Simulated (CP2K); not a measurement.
**CBrClF2 (SMILES FC(F)(Cl)Br) at r2SCAN/cc-pVDZ**

Aim: the energy change on altering one bond length of CBrClF2 at r2SCAN/cc-pVDZ, from 2 runs. 

The results are computed with CP2K 2026.2.

### Step 1. The structure to begin with

CBrClF2 has 5 atoms, charge 0, and is taken as a singlet. SMILES: `FC(F)(Cl)Br`. The shape is that of a PBE0-D4/def2-TZVP optimisation.

Bond lengths: F1–C2 1.325 Å, C2–F3 1.325 Å, C2–Cl4 1.755 Å, C2–Br5 1.936 Å. Angles: F1–C2–F3 108.1°, F1–C2–Cl4 109.5°, F1–C2–Br5 109.1°, F3–C2–Cl4 109.5°, F3–C2–Br5 109.1°, Cl4–C2–Br5 111.6°.

### Step 2. The energy at r2SCAN/cc-pVDZ

The input, mol.inp:

```
&GLOBAL
   PROJECT_NAME mol
   RUN_TYPE ENERGY
   PRINT_LEVEL MEDIUM
&END GLOBAL

&FORCE_EVAL
   METHOD Quickstep
   &DFT
      BASIS_SET_FILE_NAME ./cc_pvdz.basis
      POTENTIAL_FILE_NAME POTENTIAL
      CHARGE 0
      MULTIPLICITY 1
      &QS
         METHOD GAPW
         EPS_DEFAULT 1.0E-10
      &END QS
      &MGRID
         CUTOFF 280
         REL_CUTOFF 50
         NGRIDS 4
      &END MGRID
      &POISSON
         PERIODIC NONE
         POISSON_SOLVER MULTIPOLE
      &END POISSON
      &SCF
         SCF_GUESS ATOMIC
         EPS_SCF 1.0E-05
         MAX_SCF 40
         &OT ON
            MINIMIZER DIIS
            PRECONDITIONER FULL_ALL
         &END OT
         &OUTER_SCF
            EPS_SCF 1.0E-05
            MAX_SCF 5
         &END OUTER_SCF
      &END SCF
      &XC
         &XC_FUNCTIONAL
            &MGGA_X_R2SCAN
            &END MGGA_X_R2SCAN
            &MGGA_C_R2SCAN
            &END MGGA_C_R2SCAN
         &END XC_FUNCTIONAL
      &END XC
      &PRINT
         &MOMENTS
            PERIODIC F
            REFERENCE COM
            MAX_MOMENT 1
         &END MOMENTS
         &MO_CUBES
            NLUMO 2
            NHOMO -1
            WRITE_CUBE F
         &END MO_CUBES
         &LOWDIN ON
         &END LOWDIN
         &HIRSHFELD OFF
         &END HIRSHFELD
      &END PRINT
   &END DFT
   &SUBSYS
      &CELL
         ABC [angstrom] 8.9 9.6 9.3
         PERIODIC NONE
      &END CELL
      &COORD
         UNIT bohr
         F     -2.0966511     0.0468652     1.5365363
         C     -0.0374166    -0.1645951     0.1268006
         F      1.5563784    -1.6960292     1.3046669
         Cl    -0.8405502    -1.4562230    -2.8200383
         Br     1.5125368     3.1308982    -0.2262002
      &END COORD
      &TOPOLOGY
         &CENTER_COORDINATES
         &END CENTER_COORDINATES
      &END TOPOLOGY
      &KIND F
         BASIS_SET cc-pVDZ
         POTENTIAL ALL
         LEBEDEV_GRID 194
         RADIAL_GRID 100
      &END KIND
      &KIND C
         BASIS_SET cc-pVDZ
         POTENTIAL ALL
         LEBEDEV_GRID 194
         RADIAL_GRID 100
      &END KIND
      &KIND Cl
         BASIS_SET cc-pVDZ
         POTENTIAL ALL
         LEBEDEV_GRID 194
         RADIAL_GRID 100
      &END KIND
      &KIND Br
         BASIS_SET cc-pVDZ
         POTENTIAL ALL
         LEBEDEV_GRID 194
         RADIAL_GRID 100
      &END KIND
   &END SUBSYS
&END FORCE_EVAL
```

Command:

```
OMP_NUM_THREADS=1 cp2k.psmp -i mol.inp > mol.out 2>&1
```

Output:

```text
CP2K| version string:                                       CP2K version 2026.2
[...]
 GLOBAL| Method name                                                        CP2K
[...]
 GLOBAL| Run type                                                         ENERGY
[...]
 DFT| Spin restricted Kohn-Sham (RKS) calculation                            RKS
 DFT| Multiplicity                                                             1
[...]
 DFT| Charge                                                                   0
[...]
 FUNCTIONAL| MGGA_X_R2SCAN:
[...]
 FUNCTIONAL| MGGA_C_R2SCAN:
[...]
 QS| Method:                                                                GAPW
[...]
 QS| Density cutoff [a.u.]:                                                140.0
[...]
 QS| Relative density cutoff [a.u.]:                                        25.0
[...]
                             - Atoms:                                          5
[...]
                             - Spherical basis functions:                     87
[...]
 Number of electrons:                                                         76
[...]
     1 OT DIIS     0.15E+00    1.2     0.38804463     -3209.7207060852 -3.21E+03
[...]
     5 OT DIIS     0.15E+00    1.3     0.00000918     -3271.9780130813 -3.71E-07
  *** SCF run converged in     5 steps ***
[...]
  Overlap energy of the core charge distribution:               0.00000018493394
  Self energy of the core charge distribution:              -1128.21419223135831
  Core Hamiltonian energy:                                  -2357.15800248630421
  Hartree energy:                                             145.32288065681303
  Exchange-correlation energy:                                -26.93152277715561
[...]
                     Mulliken Population Analysis
 #  Atom  Element  Kind  Atomic population                           Net charge
       1     F        1          9.113819                             -0.113819
       2     C        2          5.749890                              0.250110
       3     F        1          9.114436                             -0.114436
       4     Cl       3         17.020893                             -0.020893
       5     Br       4         35.000962                             -0.000962
 # Total charge                             76.000000                 -0.000000
[...]
  Dipole moment [Debye]
    X=  0.2009054E-01 Y=  0.7186254E-01 Z= -0.1349316E+00  Total=      0.1541895
[...]
 HOMO - LUMO gap [eV] :    5.713228
 ENERGY| Total FORCE_EVAL ( QS ) energy [hartree]          -3271.978013081251447
[...]
```

Wall time 60 s (1 thread of Arm Neoverse V2, shared host); peak memory 0.54 GiB.

### Step 3. The distorted shape at the same level

The input, run.inp:

```
&GLOBAL
 PROJECT run
 RUN_TYPE ENERGY
 PRINT_LEVEL MEDIUM
&END GLOBAL

&FORCE_EVAL
 METHOD Quickstep
 &DFT
  BASIS_SET_FILE_NAME ./cc_pvdz.basis
  POTENTIAL_FILE_NAME POTENTIAL
  &QS
   METHOD GAPW
   EPS_DEFAULT 1.0E-10
  &END QS
  &MGRID
   CUTOFF 280
   REL_CUTOFF 50
   NGRIDS 4
  &END MGRID
  &POISSON
   PERIODIC NONE
   POISSON_SOLVER MULTIPOLE
  &END POISSON
  &SCF
   SCF_GUESS ATOMIC
   EPS_SCF 1.0E-05
   MAX_SCF 40
   &OT
    MINIMIZER DIIS
    PRECONDITIONER FULL_ALL
   &END OT
   &OUTER_SCF
    EPS_SCF 1.0E-05
    MAX_SCF 5
   &END OUTER_SCF
  &END SCF
  &XC
   &XC_FUNCTIONAL
    &MGGA_X_R2SCAN
    &END MGGA_X_R2SCAN
    &MGGA_C_R2SCAN
    &END MGGA_C_R2SCAN
   &END XC_FUNCTIONAL
  &END XC
  &PRINT
   &MOMENTS
    PERIODIC F
    REFERENCE COM
    MAX_MOMENT 1
   &END MOMENTS
   &MO_CUBES
    NLUMO 2
    NHOMO -1
    WRITE_CUBE F
   &END MO_CUBES
   &LOWDIN ON
   &END LOWDIN
   &HIRSHFELD OFF
   &END HIRSHFELD
  &END PRINT
 &END DFT
 &SUBSYS
  &CELL
   ABC 9.3 9.6 9.5
   PERIODIC NONE
  &END CELL
  &COORD
   UNIT bohr
   F     -2.7143894     0.1102995     1.9594343
   C     -0.0374166    -0.1645951     0.1268006
   F      1.5563784    -1.6960292     1.3046669
   Cl    -0.8405502    -1.4562230    -2.8200383
   Br     1.5125368     3.1308982    -0.2262002
  &END COORD
  &TOPOLOGY
   &CENTER_COORDINATES
   &END CENTER_COORDINATES
  &END TOPOLOGY
  &KIND F
   BASIS_SET cc-pVDZ
   POTENTIAL ALL
   LEBEDEV_GRID 194
   RADIAL_GRID 100
  &END KIND
  &KIND C
   BASIS_SET cc-pVDZ
   POTENTIAL ALL
   LEBEDEV_GRID 194
   RADIAL_GRID 100
  &END KIND
  &KIND Cl
   BASIS_SET cc-pVDZ
   POTENTIAL ALL
   LEBEDEV_GRID 194
   RADIAL_GRID 100
  &END KIND
  &KIND Br
   BASIS_SET cc-pVDZ
   POTENTIAL ALL
   LEBEDEV_GRID 194
   RADIAL_GRID 100
  &END KIND
 &END SUBSYS
&END FORCE_EVAL
```

Command:

```
OMP_NUM_THREADS=1 cp2k.psmp -i run.inp > run.out 2>&1
```

Output:

```text
CP2K| version string:                                       CP2K version 2026.2
[...]
 GLOBAL| Method name                                                        CP2K
[...]
 GLOBAL| Run type                                                         ENERGY
[...]
 DFT| Spin restricted Kohn-Sham (RKS) calculation                            RKS
 DFT| Multiplicity                                                             1
[...]
 DFT| Charge                                                                   0
[...]
 FUNCTIONAL| MGGA_X_R2SCAN:
[...]
 FUNCTIONAL| MGGA_C_R2SCAN:
[...]
 QS| Method:                                                                GAPW
[...]
 QS| Density cutoff [a.u.]:                                                140.0
[...]
 QS| Relative density cutoff [a.u.]:                                        25.0
[...]
                             - Atoms:                                          5
[...]
                             - Spherical basis functions:                     87
[...]
 Number of electrons:                                                         76
[...]
     1 OT DIIS     0.15E+00    1.3     0.45088917     -3191.6147216730 -3.19E+03
[...]
     7 OT DIIS     0.15E+00    1.4     0.00000552     -3271.9285666512 -1.19E-07
  *** SCF run converged in     7 steps ***
[...]
  Overlap energy of the core charge distribution:               0.00000015972436
  Self energy of the core charge distribution:              -1128.21419223135831
  Core Hamiltonian energy:                                  -2357.64636871734137
  Hartree energy:                                             145.75888776408109
  Exchange-correlation energy:                                -26.83120773067330
[...]
                     Mulliken Population Analysis
 #  Atom  Element  Kind  Atomic population                           Net charge
       1     F        1          9.283491                             -0.283491
       2     C        2          5.764181                              0.235819
       3     F        1          9.078557                             -0.078557
       4     Cl       3         16.950425                              0.049575
       5     Br       4         34.923346                              0.076654
 # Total charge                             76.000000                 -0.000000
[...]
  Dipole moment [Debye]
    X=  0.1514812E+01 Y=  0.1641015E+00 Z= -0.1351409E+01  Total=      2.0366370
[...]
 HOMO - LUMO gap [eV] :    4.810801
 ENERGY| Total FORCE_EVAL ( QS ) energy [hartree]          -3271.928566651193250
[...]
```

Wall time 65 s (1 thread of Arm Neoverse V2, shared host); peak memory 0.56 GiB.

### Step 4. Results

Level: r2SCAN/cc-pVDZ.

| quantity | value |
| --- | --- |
| first shape: total energy | -3271.97801 Eh |
| first shape: dipole moment | 0.15 D |
| first shape: HOMO energy | -7.70 eV |
| first shape: LUMO energy | -1.99 eV |
| first shape: HOMO–LUMO gap | 5.71 eV |
| distorted shape: total energy | -3271.92857 Eh |
| distorted shape: dipole moment | 2.04 D |
| distorted shape: HOMO energy | -8.04 eV |
| distorted shape: LUMO energy | -3.23 eV |
| distorted shape: HOMO–LUMO gap | 4.81 eV |
| energy change with the F1–C2 bond stretched from 1.325 to 1.723 Å | 1.346 eV |

**Reading.** With the F1–C2 bond stretched from 1.325 to 1.723 Å the energy rises by 1.35 eV (31 kcal/mol). The first shape isn't relaxed at this level, so the change isn't measured from a minimum.
